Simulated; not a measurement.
# SnBr3: what a guessed cell relaxes into

The task: take a trial cell of SnBr3 to zero force and stress.

Program: an electronic-structure code. Level of theory: DFT PBE, scalar-relativistic, plane waves, PAW. These are calculated values, not measurements.

## Step 1: The structure to begin with

Symmetry: Fm-3m, No. 225, cubic system. Conventional cell: a = 8.645 Å, b = 8.645 Å, c = 8.645 Å, α = 90.00°, β = 90.00°, γ = 90.00°. Around Sn (site symmetry m-3m) lie 8 Br at 3.74 Å. Br (site symmetry -43m) is surrounded by 4 Sn at 3.74 Å and 4 Br at 3.74 Å. Br (site symmetry m-3m) has 8 Br at 3.74 Å as nearest neighbours.

As a file:

```
CELL_PARAMETERS angstrom
0.00000 4.32254 4.32254
4.32254 0.00000 4.32254
4.32254 4.32254 0.00000
ATOMIC_POSITIONS crystal
Sn 0.50000 0.50000 0.50000
Br 0.25000 0.25000 0.25000
Br 0.75000 0.75000 0.75000
Br 0.00000 0.00000 0.00000
```

A structure generator made this guess: random cell by space group and Wyckoff sites (Fm-3m, No. 225). Lengths come from tabulated atomic sizes and are only a guess.

## Step 2: The guess as it stands, on a coarse mesh

Contents of input.yaml:

```yaml
crystal:
  lattice:
    - [0.0, 4.32253811, 4.32253811]
    - [4.32253811, 0.0, 4.32253811]
    - [4.32253811, 4.32253811, 0.0]
  atoms:
    - { symbol: Sn, position: [0.5, 0.5, 0.5] }
    - { symbol: Br, position: [0.25, 0.25, 0.25] }
    - { symbol: Br, position: [0.75, 0.75, 0.75] }
    - { symbol: Br, position: [0.0, 0.0, 0.0] }
basis:
  ecutwfc: 420
kpoints:
  mp_grid: { grid: [4, 4, 4] }
hamiltonian:
  xc: pbe
scf:
  occupations: { method: gaussian, width: 0.1 }
  lower_state_search: "off"
output:
  forces: true
  stress: true
  eigenvalues: true
```

Launch:

```console
$ dft run input.yaml --threads 1 --pin off --max-ram 2560MiB --backend cpu --events-out ev --progress --plain --runs-dir out
```

Standard output, shortened:

```text
[...]
SCF converged after 7 iterations
Free energy (F): -14373.358568 eV
[...]
E sigma→0 (E₀):  -14373.324624 eV
Entropy (-TS):   -0.067888 eV (-16.972 meV/atom)
Fermi energy:    1.428702 eV
[...]
--- Forces (eV/Å), atoms counted from 1 ---
  atom   1  Sn     0.00000000     0.00000000     0.00000000
  atom   2  Br     0.00000000    -0.00000000    -0.00000000
  atom   3  Br     0.00000000     0.00000000    -0.00000000
  atom   4  Br    -0.00000000     0.00000000     0.00000000
[...]
--- Stress (GPa, compression-positive) ---
       -4.912925       0.000000      -0.000000
        0.000000      -4.912925      -0.000000
       -0.000000      -0.000000      -4.912925
  P = ⅓ Tr σ = -4.9129 GPa (-49.129 kbar)
--- Band table (eV; the first three rows and the last of 8) ---
  k-point 0: bands = ["-20.8276", "-20.8276", "-20.8237", "-20.8237", "-20.8237", "-11.8554", "-11.4783", "-11.1918", "-4.5781", "0.0692", "0.0692", "0.0692", "0.1742", "0.1742", "0.1742", "0.8614", "0.8614", "0.8614", "3.5770", "3.5770", "3.5770", "8.1779"]
[...]
```

Run time: 3.6 s. Hardware: 1 thread of Arm Neoverse N1, shared host; peak memory 0.37 GiB.

The probe gives pressure -4.9 GPa, largest force 0.00 eV/Å, gap on this mesh none (metal). A guess like this is first relaxed loosely on the coarse mesh.

## Step 3: A loose first relaxation

input.yaml, as its differences from that of step 2:

```diff
@@ -23 +23,6 @@
   eigenvalues: true
+relax:
+  adjacent_minimum: "off"
+  f_tol: 0.04
+  max_steps: 70
+  cell: { stress_tol: 0.4 }
```

Launch:

```console
$ dft run input.yaml --threads 1 --pin off --max-ram 2560MiB --backend cpu --events-out ev --progress --plain --runs-dir out
```

Standard output:

```text
Warning: RAYON_NUM_THREADS=1 ignored (pool sized by the plan → 1); use --threads N
Engine: dft, aarch64-unknown-linux-gnu
Pseudopotentials: kind: paw
Pseudopotential: Sn, paw, valence charge 14, recommended cutoff 420 eV (normal), Sn.paw
Pseudopotential: Br, paw, valence charge 7, recommended cutoff 420 eV (normal), Br.paw
Functional definition: PBE
  parameter kappa = 0.804
  parameter beta = 0.06672455060314922
  exchange = pbe_x(kappa = kappa, mu = beta*pi^2/3)
  correlation = pbe_c(beta = beta)
Crystal: 4 atoms, lattice volume = 161.528 Å³
Basis set: ecut = 420 eV, 3143 PW (Γ), exchange–correlation on 90×90×90 points (8 copies of the dense FFT grid, shifted against one another)
Bands: 22, of which v1, the nominal top of the filled ones, is band 18 counted from 1 (17 counted from 0)
Symmetry: 48 space group operations
Space group: Fm-3m (ITA 225), of the structure as read, at distance tolerance 5.4e-5 Å
k-points: 8 of 64
Non-local potential: Sn, projectors of the file, l = 0: 2, l = 1: 2, l = 2: 2, l = 3: 2
Non-local potential: Br, projectors of the file, l = 0: 2, l = 1: 2, l = 2: 2
PAW form: soft (Blöchl's): semilocal exchange-correlation on the pseudo side does not see the compensation charge
PAW one-centre angular grid: Sn, 590 points (default); XC on 64 Gauss nodes
PAW one-centre angular grid: Br, 110 points (default); XC on 64 Gauss nodes
Initial density: superposition of atomic densities (neutral atoms: chi_scale 0, normalization atom), corrected by the library's trained network
Initial wavefunctions: pseudopotential atomic-orbital guess
Functional: x = pbe(κ = 0.804, μ = 0.2195149727645171), c = pbe(β = 0.06672455060314922)
SCF iter   1: F=—  HF=-14373.364919 eV  |F-HF|=—  |Δ(HF+E_count)|=         —  Δρ=1.44e-3  dr2=1.25e-2  ethr=1.77e-3  ⟨swp⟩=9.2  Hψ=964  notcnv=0
preconditioner: auto → Kerker (q_TF=auto, 2.114 Å⁻¹)  [metal: Δε(μ)=0.090 eV  Ē_g=7.533 eV  σ=0.100 eV  W_gap=0.41  n_scr=26 (ndim 8)  ℏωp=14.6 eV  f_vac=0.000  D(μ)=13.65/eV (n_scr^D=168)]
SCF iter   2: F=—  HF=-14373.360627 eV  |F-HF|=—  |Δ(HF+E_count)|=   4.29e-3  Δρ=1.16e-3  dr2=9.71e-3  ethr=3.57e-5  ⟨swp⟩=2.0  Hψ=313  notcnv=0
SCF iter   3: F=—  HF=-14373.358617 eV  |F-HF|=—  |Δ(HF+E_count)|=   2.01e-3  Δρ=3.27e-4  dr2=6.63e-4  ethr=2.78e-5  ⟨swp⟩=1.4  Hψ=189  notcnv=0
SCF iter   4: F=—  HF=-14373.358544 eV  |F-HF|=—  |Δ(HF+E_count)|=   7.38e-5  Δρ=2.26e-4  dr2=1.26e-4  ethr=1.89e-6  ⟨swp⟩=2.1  Hψ=238  notcnv=0
SCF iter   5: F=—  HF=-14373.358538 eV  |F-HF|=—  |Δ(HF+E_count)|=   5.52e-6  Δρ=1.09e-4  dr2=5.98e-5  ethr=3.59e-7  ⟨swp⟩=2.0  Hψ=278  notcnv=0
SCF iter   6: F=—  HF=-14373.358567 eV  |F-HF|=—  |Δ(HF+E_count)|=   2.91e-5  Δρ=2.81e-5  dr2=2.89e-6  ethr=1.71e-7  ⟨swp⟩=2.4  Hψ=263  notcnv=0
SCF iter   7: F=-14373.358568 eV  HF=-14373.358568 eV  |F-HF|=1.56e-8  |Δ(HF+E_count)|=   4.73e-7  Δρ=5.73e-6  dr2=9.37e-8  ethr=2.86e-10  ⟨swp⟩=7.2  Hψ=1092  notcnv=0
SCF 1 converged in 7 iterations: F = -14373.358568 eV  dr2 = 9.37e-8
relax step   1: F+E_penalty+E_count = -14373.35856771 eV  Δ(F+E_penalty+E_count) = +0.000e0 eV  max|allowed force component| = 3.007e-17 eV/Å  Δτ_max = 0.0000 Å  P = -4.913 GPa  Ω = 161.528 Å³  (7 SCF iters, dr2 threshold 1.00e-7 eV, accepted)
Crystal: 4 atoms, lattice volume = 139.808 Å³
Basis set: ecut = 420 eV, 2733 PW (Γ), exchange–correlation on 90×90×90 points (8 copies of the dense FFT grid, shifted against one another)
Initial density: handed on by an earlier stage of this run
Initial wavefunctions: those handed on with the density
iter 1 solved again at ethr=2.74e-4 eV; its pass at ethr=3.10e-3 eV (dr2=9.58e-2 eV) is discarded
SCF iter   1: F=—  HF=-14374.030890 eV  |F-HF|=—  |Δ(HF+E_count)|=         —  Δρ=4.41e-3  dr2=9.43e-2  ethr=2.74e-4  ⟨swp⟩=1.2  Hψ=1168  notcnv=0
preconditioner: auto → Kerker (q_TF=auto, 2.166 Å⁻¹)  [metal: Δε(μ)=0.025 eV  Ē_g=7.892 eV  σ=0.100 eV  W_gap=0.14  n_scr=26 (ndim 8)  ℏωp=15.7 eV  f_vac=0.000  D(μ)=11.68/eV (n_scr^D=136)]
SCF iter   2: F=—  HF=-14374.015375 eV  |F-HF|=—  |Δ(HF+E_count)|=   1.55e-2  Δρ=2.81e-3  dr2=4.04e-2  ethr=2.69e-4  ⟨swp⟩=1.0  Hψ=176  notcnv=0
SCF iter   3: F=—  HF=-14374.002932 eV  |F-HF|=—  |Δ(HF+E_count)|=   1.24e-2  Δρ=5.70e-4  dr2=1.24e-3  ethr=1.15e-4  ⟨swp⟩=1.9  Hψ=196  notcnv=0
SCF iter   4: F=—  HF=-14374.002681 eV  |F-HF|=—  |Δ(HF+E_count)|=   2.51e-4  Δρ=2.07e-4  dr2=8.97e-5  ethr=3.55e-6  ⟨swp⟩=2.8  Hψ=394  notcnv=0
SCF iter   5: F=—  HF=-14374.002725 eV  |F-HF|=—  |Δ(HF+E_count)|=   4.37e-5  Δρ=4.93e-5  dr2=2.82e-6  ethr=2.56e-7  ⟨swp⟩=2.9  Hψ=324  notcnv=0
SCF iter   6: F=-14374.002730 eV  HF=-14374.002730 eV  |F-HF|=2.47e-7  |Δ(HF+E_count)|=   5.40e-6  Δρ=1.03e-5  dr2=1.84e-7  ethr=1.14e-9  ⟨swp⟩=8.9  Hψ=989  notcnv=0
SCF 2 converged in 6 iterations: F = -14374.002730 eV  dr2 = 1.84e-7
relax step   2: F+E_penalty+E_count = -14374.00273025 eV  Δ(F+E_penalty+E_count) = -6.442e-1 eV  max|allowed force component| = 5.320e-17 eV/Å  Δτ_max = 0.0000 Å  P = -4.389 GPa  Ω = 139.808 Å³  energy of the carried Pulay correction = +1.336e-3 eV  (6 SCF iters, dr2 threshold 4.00e-7 eV, accepted)
Crystal: 4 atoms, lattice volume = 119.431 Å³
Basis set: ecut = 420 eV, 2277 PW (Γ), exchange–correlation on 90×90×90 points (8 copies of the dense FFT grid, shifted against one another)
iter 1 solved again at ethr=3.31e-4 eV; its pass at ethr=3.10e-3 eV (dr2=1.16e-1 eV) is discarded
SCF iter   1: F=—  HF=-14374.488923 eV  |F-HF|=—  |Δ(HF+E_count)|=         —  Δρ=5.37e-3  dr2=1.15e-1  ethr=3.31e-4  ⟨swp⟩=1.0  Hψ=1183  notcnv=0
preconditioner: auto → Kerker (q_TF=auto, 2.224 Å⁻¹)  [metal: Δε(μ)=0.016 eV  Ē_g=8.366 eV  σ=0.100 eV  W_gap=0.09  n_scr=14 (ndim 8)  ℏωp=17.0 eV  f_vac=0.000  D(μ)=8.88/eV (n_scr^D=112)]
SCF iter   2: F=—  HF=-14374.469118 eV  |F-HF|=—  |Δ(HF+E_count)|=   1.98e-2  Δρ=3.52e-3  dr2=5.19e-2  ethr=3.27e-4  ⟨swp⟩=1.0  Hψ=176  notcnv=0
SCF iter   3: F=—  HF=-14374.452065 eV  |F-HF|=—  |Δ(HF+E_count)|=   1.71e-2  Δρ=7.14e-4  dr2=1.34e-3  ethr=1.48e-4  ⟨swp⟩=2.0  Hψ=282  notcnv=0
SCF iter   4: F=—  HF=-14374.451692 eV  |F-HF|=—  |Δ(HF+E_count)|=   3.73e-4  Δρ=2.28e-4  dr2=9.32e-5  ethr=3.83e-6  ⟨swp⟩=3.0  Hψ=390  notcnv=0
SCF iter   5: F=—  HF=-14374.451734 eV  |F-HF|=—  |Δ(HF+E_count)|=   4.17e-5  Δρ=4.77e-5  dr2=2.52e-6  ethr=2.66e-7  ⟨swp⟩=3.0  Hψ=341  notcnv=0
SCF iter   6: F=-14374.451738 eV  HF=-14374.451738 eV  |F-HF|=1.22e-7  |Δ(HF+E_count)|=   3.56e-6  Δρ=8.88e-6  dr2=9.38e-8  ethr=1.14e-9  ⟨swp⟩=9.0  Hψ=944  notcnv=0
SCF 3 converged in 6 iterations: F = -14374.451738 eV  dr2 = 9.38e-8
relax step   3: F+E_penalty+E_count = -14374.45173774 eV  Δ(F+E_penalty+E_count) = -4.490e-1 eV  max|allowed force component| = 9.714e-17 eV/Å  Δτ_max = 0.0000 Å  P = -2.237 GPa  Ω = 119.431 Å³  energy of the carried Pulay correction = +2.798e-3 eV  (6 SCF iters, dr2 threshold 4.00e-7 eV, accepted)
Crystal: 4 atoms, lattice volume = 103.784 Å³
Basis set: ecut = 420 eV, 2085 PW (Γ), exchange–correlation on 90×90×90 points (8 copies of the dense FFT grid, shifted against one another)
iter 1 solved again at ethr=2.54e-4 eV; its pass at ethr=3.10e-3 eV (dr2=8.88e-2 eV) is discarded
SCF iter   1: F=—  HF=-14374.520011 eV  |F-HF|=—  |Δ(HF+E_count)|=         —  Δρ=5.21e-3  dr2=8.75e-2  ethr=2.54e-4  ⟨swp⟩=1.2  Hψ=1173  notcnv=0
preconditioner: auto → Kerker (q_TF=auto, 2.276 Å⁻¹)  [metal: Δε(μ)=0.039 eV  Ē_g=9.024 eV  σ=0.100 eV  W_gap=0.21  n_scr=14 (ndim 8)  ℏωp=18.2 eV  f_vac=0.000  D(μ)=6.57/eV (n_scr^D=64)]
SCF iter   2: F=—  HF=-14374.504234 eV  |F-HF|=—  |Δ(HF+E_count)|=   1.58e-2  Δρ=3.48e-3  dr2=4.08e-2  ethr=2.50e-4  ⟨swp⟩=1.0  Hψ=176  notcnv=0
SCF iter   3: F=—  HF=-14374.490226 eV  |F-HF|=—  |Δ(HF+E_count)|=   1.40e-2  Δρ=7.48e-4  dr2=1.01e-3  ethr=1.16e-4  ⟨swp⟩=2.1  Hψ=270  notcnv=0
SCF iter   4: F=—  HF=-14374.489934 eV  |F-HF|=—  |Δ(HF+E_count)|=   2.92e-4  Δρ=2.49e-4  dr2=8.05e-5  ethr=2.90e-6  ⟨swp⟩=2.8  Hψ=369  notcnv=0
SCF iter   5: F=—  HF=-14374.489975 eV  |F-HF|=—  |Δ(HF+E_count)|=   4.14e-5  Δρ=4.31e-5  dr2=1.40e-6  ethr=2.30e-7  ⟨swp⟩=2.6  Hψ=332  notcnv=0
SCF iter   6: F=-14374.489977 eV  HF=-14374.489977 eV  |F-HF|=5.34e-8  |Δ(HF+E_count)|=   1.72e-6  Δρ=7.06e-6  dr2=4.08e-8  ethr=1.14e-9  ⟨swp⟩=8.4  Hψ=953  notcnv=0
SCF 4 converged in 6 iterations: F = -14374.489977 eV  dr2 = 4.08e-8
relax step   4: F+E_penalty+E_count = -14374.48997704 eV  Δ(F+E_penalty+E_count) = -3.824e-2 eV  max|allowed force component| = 7.633e-17 eV/Å  Δτ_max = 0.0000 Å  P = +2.068 GPa  Ω = 103.784 Å³  energy of the carried Pulay correction = +4.092e-3 eV  (6 SCF iters, dr2 threshold 4.00e-7 eV, accepted)
Crystal: 4 atoms, lattice volume = 110.753 Å³
Basis set: ecut = 420 eV, 2109 PW (Γ), exchange–correlation on 90×90×90 points (8 copies of the dense FFT grid, shifted against one another)
iter 1 solved again at ethr=6.44e-5 eV; its pass at ethr=3.10e-3 eV (dr2=2.25e-2 eV) is discarded
SCF iter   1: F=—  HF=-14374.532236 eV  |F-HF|=—  |Δ(HF+E_count)|=         —  Δρ=2.48e-3  dr2=2.17e-2  ethr=6.44e-5  ⟨swp⟩=1.8  Hψ=1074  notcnv=0
preconditioner: auto → Kerker (q_TF=auto, 2.252 Å⁻¹)  [metal: Δε(μ)=0.010 eV  Ē_g=8.913 eV  σ=0.100 eV  W_gap=0.05  n_scr=14 (ndim 8)  ℏωp=17.6 eV  f_vac=0.000  D(μ)=7.43/eV (n_scr^D=64)]
SCF iter   2: F=—  HF=-14374.528391 eV  |F-HF|=—  |Δ(HF+E_count)|=   3.85e-3  Δρ=1.67e-3  dr2=1.04e-2  ethr=6.19e-5  ⟨swp⟩=1.0  Hψ=176  notcnv=0
SCF iter   3: F=—  HF=-14374.524908 eV  |F-HF|=—  |Δ(HF+E_count)|=   3.48e-3  Δρ=3.36e-4  dr2=2.70e-4  ethr=2.97e-5  ⟨swp⟩=2.2  Hψ=235  notcnv=0
SCF iter   4: F=—  HF=-14374.524905 eV  |F-HF|=—  |Δ(HF+E_count)|=   2.22e-6  Δρ=1.04e-4  dr2=1.46e-5  ethr=7.71e-7  ⟨swp⟩=2.2  Hψ=318  notcnv=0
SCF iter   5: F=—  HF=-14374.524907 eV  |F-HF|=—  |Δ(HF+E_count)|=   1.59e-6  Δρ=2.19e-5  dr2=5.97e-7  ethr=4.16e-8  ⟨swp⟩=2.2  Hψ=315  notcnv=0
SCF iter   6: F=-14374.524907 eV  HF=-14374.524907 eV  |F-HF|=3.07e-8  |Δ(HF+E_count)|=   3.78e-7  Δρ=5.52e-6  dr2=6.11e-8  ethr=1.14e-9  ⟨swp⟩=7.6  Hψ=946  notcnv=0
SCF 5 converged in 6 iterations: F = -14374.524907 eV  dr2 = 6.11e-8
relax step   5: F+E_penalty+E_count = -14374.52490734 eV  Δ(F+E_penalty+E_count) = -3.493e-2 eV  max|allowed force component| = 2.637e-16 eV/Å  Δτ_max = 0.0000 Å  P = -0.290 GPa  Ω = 110.753 Å³  energy of the carried Pulay correction = +3.495e-3 eV  (6 SCF iters, dr2 threshold 4.00e-7 eV, accepted)
Basis set: ecut = 420 eV, 2109 PW (Γ), exchange–correlation on 80×80×80 points (8 copies of the dense FFT grid, shifted against one another)
Initial wavefunctions: pseudopotential atomic-orbital guess (no wavefunctions were taken with the density)
iter 1 solved again at ethr=2.57e-7 eV; its pass at ethr=3.10e-3 eV (dr2=8.99e-5 eV) is discarded
SCF iter   1: F=—  HF=-14374.522135 eV  |F-HF|=—  |Δ(HF+E_count)|=         —  Δρ=1.50e-4  dr2=3.10e-6  ethr=2.57e-7  ⟨swp⟩=4.2  Hψ=1510  notcnv=0
preconditioner: auto → Kerker (q_TF=auto, 2.252 Å⁻¹)  [metal: Δε(μ)=0.108 eV  Ē_g=8.784 eV  σ=0.100 eV  W_gap=0.45  n_scr=14 (ndim 8)  ℏωp=17.6 eV  f_vac=0.000  D(μ)=7.45/eV (n_scr^D=64)]
SCF iter   2: F=—  HF=-14374.522143 eV  |F-HF|=—  |Δ(HF+E_count)|=   8.10e-6  Δρ=7.88e-5  dr2=8.52e-7  ethr=8.85e-9  ⟨swp⟩=2.1  Hψ=298  notcnv=0
SCF iter   3: F=—  HF=-14374.522148 eV  |F-HF|=—  |Δ(HF+E_count)|=   4.90e-6  Δρ=1.03e-5  dr2=2.80e-8  ethr=2.44e-9  ⟨swp⟩=2.1  Hψ=319  notcnv=0
iter 4 did not close the SCF: its close was put off for the readings that it lacked (scf_convergence_deferred on its scf_iter line)
SCF iter   4: F=-14374.522148 eV  HF=-14374.522148 eV  |F-HF|=1.76e-10  |Δ(HF+E_count)|=   5.94e-8  Δρ=8.81e-7  dr2=6.12e-10  ethr=8.00e-11  ⟨swp⟩=2.8  Hψ=317  notcnv=0
iter 5 did not close the SCF: its close was put off for the readings that it lacked (scf_convergence_deferred on its scf_iter line)
SCF iter   5: F=-14374.522148 eV  HF=-14374.522148 eV  |F-HF|=0.00e0  |Δ(HF+E_count)|=  3.24e-10  Δρ=1.58e-7  dr2=3.82e-11  ethr=1.75e-12  ⟨swp⟩=2.0  Hψ=270  notcnv=0
SCF iter   6: F=-14374.522148 eV  HF=-14374.522148 eV  |F-HF|=0.00e0  |Δ(HF+E_count)|=  1.64e-11  Δρ=3.18e-8  dr2=1.28e-12  ethr=1.00e-12  ⟨swp⟩=2.9  Hψ=566  notcnv=0
SCF 6 converged in 6 iterations: F = -14374.522148 eV  dr2 = 1.28e-12
relax step   6: F+E_penalty+E_count = -14374.52214818 eV  Δ(F+E_penalty+E_count) = +2.759e-3 eV  max|allowed force component| = 2.683e-16 eV/Å  Δτ_max = 0.0000 Å  P = -0.298 GPa  Ω = 110.753 Å³  stress off target by 2.98e-1 GPa  SCF on the basis re-selected at this cell (its energy is not comparable with the rows above)  (6 SCF iters)
basis re-selected at this cell: Δ(F+E_penalty+E_count) = +2.759e-3 eV, ΔP = -0.008 GPa vs the last step (what re-selecting the basis moved, of the pressure what is left beyond the Pulay correction that the steps carried, after the strain that the cell walked since its last selection, with what the two solves' SCF thresholds leave and, on support functions, any second-order correction that the steps lacked; it is no measure of the basis error at this ecutwfc). The dense FFT grid was sized anew with the basis: this SCF ran on 40×40×40 points, the steps before it on 45×45×45, so part of this shift can come from that change (see relax.cell in the input reference). This SCF's stress stands 2.98e-1 GPa from its target on what of the cell is left free (relax.cell.stress_tol is 4.00e-1 GPa) and its largest allowed force component is 2.68e-16 eV/Å (relax.f_tol is 4.00e-2 eV/Å): within both
SCF converged after 6 iterations
Free energy (F): -14374.522148 eV
Harris-Foulkes:  -14374.522148 eV  (|F-HF|=0.00e0)
Internal energy: -14374.484884 eV  (E = F + TS)
E sigma→0 (E₀):  -14374.503516 eV
Entropy (-TS):   -0.037264 eV (-9.316 meV/atom)
Fermi energy:    5.283905 eV
--- Per-component energies (eV) ---
  E_band       = -156.472125
  E_kinetic    = 579.836817
  E_local      = -1578.640143  (includes V_loc(G=0)·N_el)
  E_nonlocal   = 177.452068
  E_hartree    = 724.978792
  E_xc         = -1172.951902
  E_vxc        = -402.328702  (∫ρ·V_xc dr)
  E_paw        = -10871.961062  (= ΣΔE_a)
  E_vpaw       = -382.749741  (= ΣTr[D̂ρ^β])
  E_aug_tail   = -0.000001  (compensation charges beyond the density's cutoff)
  E_ewald      = -2233.199454
  E_smearing   = -0.037264  (= −TS)
  E_closure    = -0.000000  (closes the sum)
  Σ components = -14374.522148   (vs F -14374.522148, Δ=0.00e0)
--- Forces (eV/Å), atoms counted from 1 ---
  atom   1  Sn     0.00000000    -0.00000000    -0.00000000
  atom   2  Br     0.00000000     0.00000000     0.00000000
  atom   3  Br    -0.00000000    -0.00000000    -0.00000000
  atom   4  Br    -0.00000000     0.00000000     0.00000000
  max |Σ_I F_I| component: 5.55e-17 eV/Å
--- Stress (GPa, compression-positive) ---
       -0.297904      -0.000000       0.000000
       -0.000000      -0.297904      -0.000000
        0.000000      -0.000000      -0.297904
  P = ⅓ Tr σ = -0.2979 GPa (-2.979 kbar)
--- Band table (eV; the first three rows and the last of 8) ---
  k-point 0: bands = ["-16.1799", "-16.1799", "-16.1778", "-16.1778", "-16.1778", "-9.4830", "-8.3442", "-7.6337", "0.0086", "2.6386", "2.6386", "2.6386", "2.9157", "2.9157", "2.9157", "4.0420", "4.0420", "4.0420", "8.5420", "8.5420", "8.5420", "11.2426"]
  k-point 1: bands = ["-16.1799", "-16.1799", "-16.1784", "-16.1775", "-16.1775", "-9.2808", "-8.4343", "-7.7799", "-0.5163", "2.1397", "2.3132", "2.3132", "2.8768", "2.8768", "4.0305", "4.5346", "4.5346", "4.9517", "7.8578", "8.3284", "8.3284", "12.4686"]
  k-point 2: bands = ["-16.1800", "-16.1800", "-16.1790", "-16.1771", "-16.1771", "-8.9034", "-8.6847", "-7.9430", "-1.0049", "2.1997", "2.1997", "2.6446", "2.6446", "2.9942", "3.6018", "5.1082", "5.1082", "5.2958", "8.0803", "8.0803", "8.4542", "14.8407"]
  k-point 7: bands = ["-16.1802", "-16.1797", "-16.1784", "-16.1784", "-16.1766", "-8.6554", "-8.6554", "-8.2254", "-1.3426", "1.9758", "1.9758", "2.0221", "2.7413", "4.2414", "4.2487", "5.0064", "5.0064", "5.6177", "8.3180", "8.3180", "8.6668", "13.6541"]
--- Relaxed structure (5 steps of the walk, 5 accepted, 1 SCFs on fresh bases) ---
  F+E_penalty+E_count = -14374.52214818 eV   max|allowed force component| = 2.683e-16 eV/Å   (the final SCF, on the basis selected at the relaxed cell)
  cell:  # Å, volume = 110.7531 Å³
    - [4.7132191304284215e-34, 3.8116118336140152, 3.8116118336140152]
    - [3.8116118336140152, 3.5030682726157157e-35, 3.8116118336140152]
    - [3.8116118336140152, 3.8116118336140152, 7.356443372493008e-34]
  atoms:
    - { symbol: Sn, position: [0.49999999999999994, 0.49999999999999994, 0.49999999999999994] }
    - { symbol: Br, position: [0.24999999999999997, 0.24999999999999997, 0.24999999999999997] }
    - { symbol: Br, position: [0.7499999999999999, 0.7499999999999999, 0.7499999999999999] }
    - { symbol: Br, position: [-3.4907636597598675e-34, 2.3774554558244864e-34, 4.171279826104943e-34] }
```

Run time: 22 s. Hardware: 1 thread of Arm Neoverse N1, shared host; peak memory 0.39 GiB.

Relaxation path:

| step | E - E(step 1) (eV/cell) | largest force component (eV/Å) | pressure (GPa) | volume (Å³) |
| --- | --- | --- | --- | --- |
| 1 | 0.0000 | 0.0000 | -4.91 | 161.53 |
| 2 | -0.6442 | 0.0000 | -4.39 | 139.81 |
| 3 | -1.0932 | 0.0000 | -2.24 | 119.43 |
| 4 | -1.1314 | 0.0000 | 2.07 | 103.78 |
| 5 | -1.1663 | 0.0000 | -0.29 | 110.75 |
| 6 | -1.1636 | 0.0000 | -0.30 | 110.75 |

Step 1 is the start. Step 6 repeats the geometry before it on a plane-wave basis chosen anew for that cell, so its energy need not be comparable with the rows above.

Lengths and angles in the start's conventional setting:

|  | before | after | change |
| --- | --- | --- | --- |
| a (Å) | 8.645 | 7.623 | -11.8 % |
| b (Å) | 8.645 | 7.623 | -11.8 % |
| c (Å) | 8.645 | 7.623 | -11.8 % |
| volume (Å³/atom) | 40.38 | 27.69 | -31.4 % |
| shortest distance (Å) | 3.743 | 3.301 | -11.8 % |
| space group (0.01 Å) | Fm-3m | Fm-3m | same |

Forces and stress were held to the start's 48 operations: a distortion of lower symmetry was not tested.

(Part 1 of 2 ends here.)
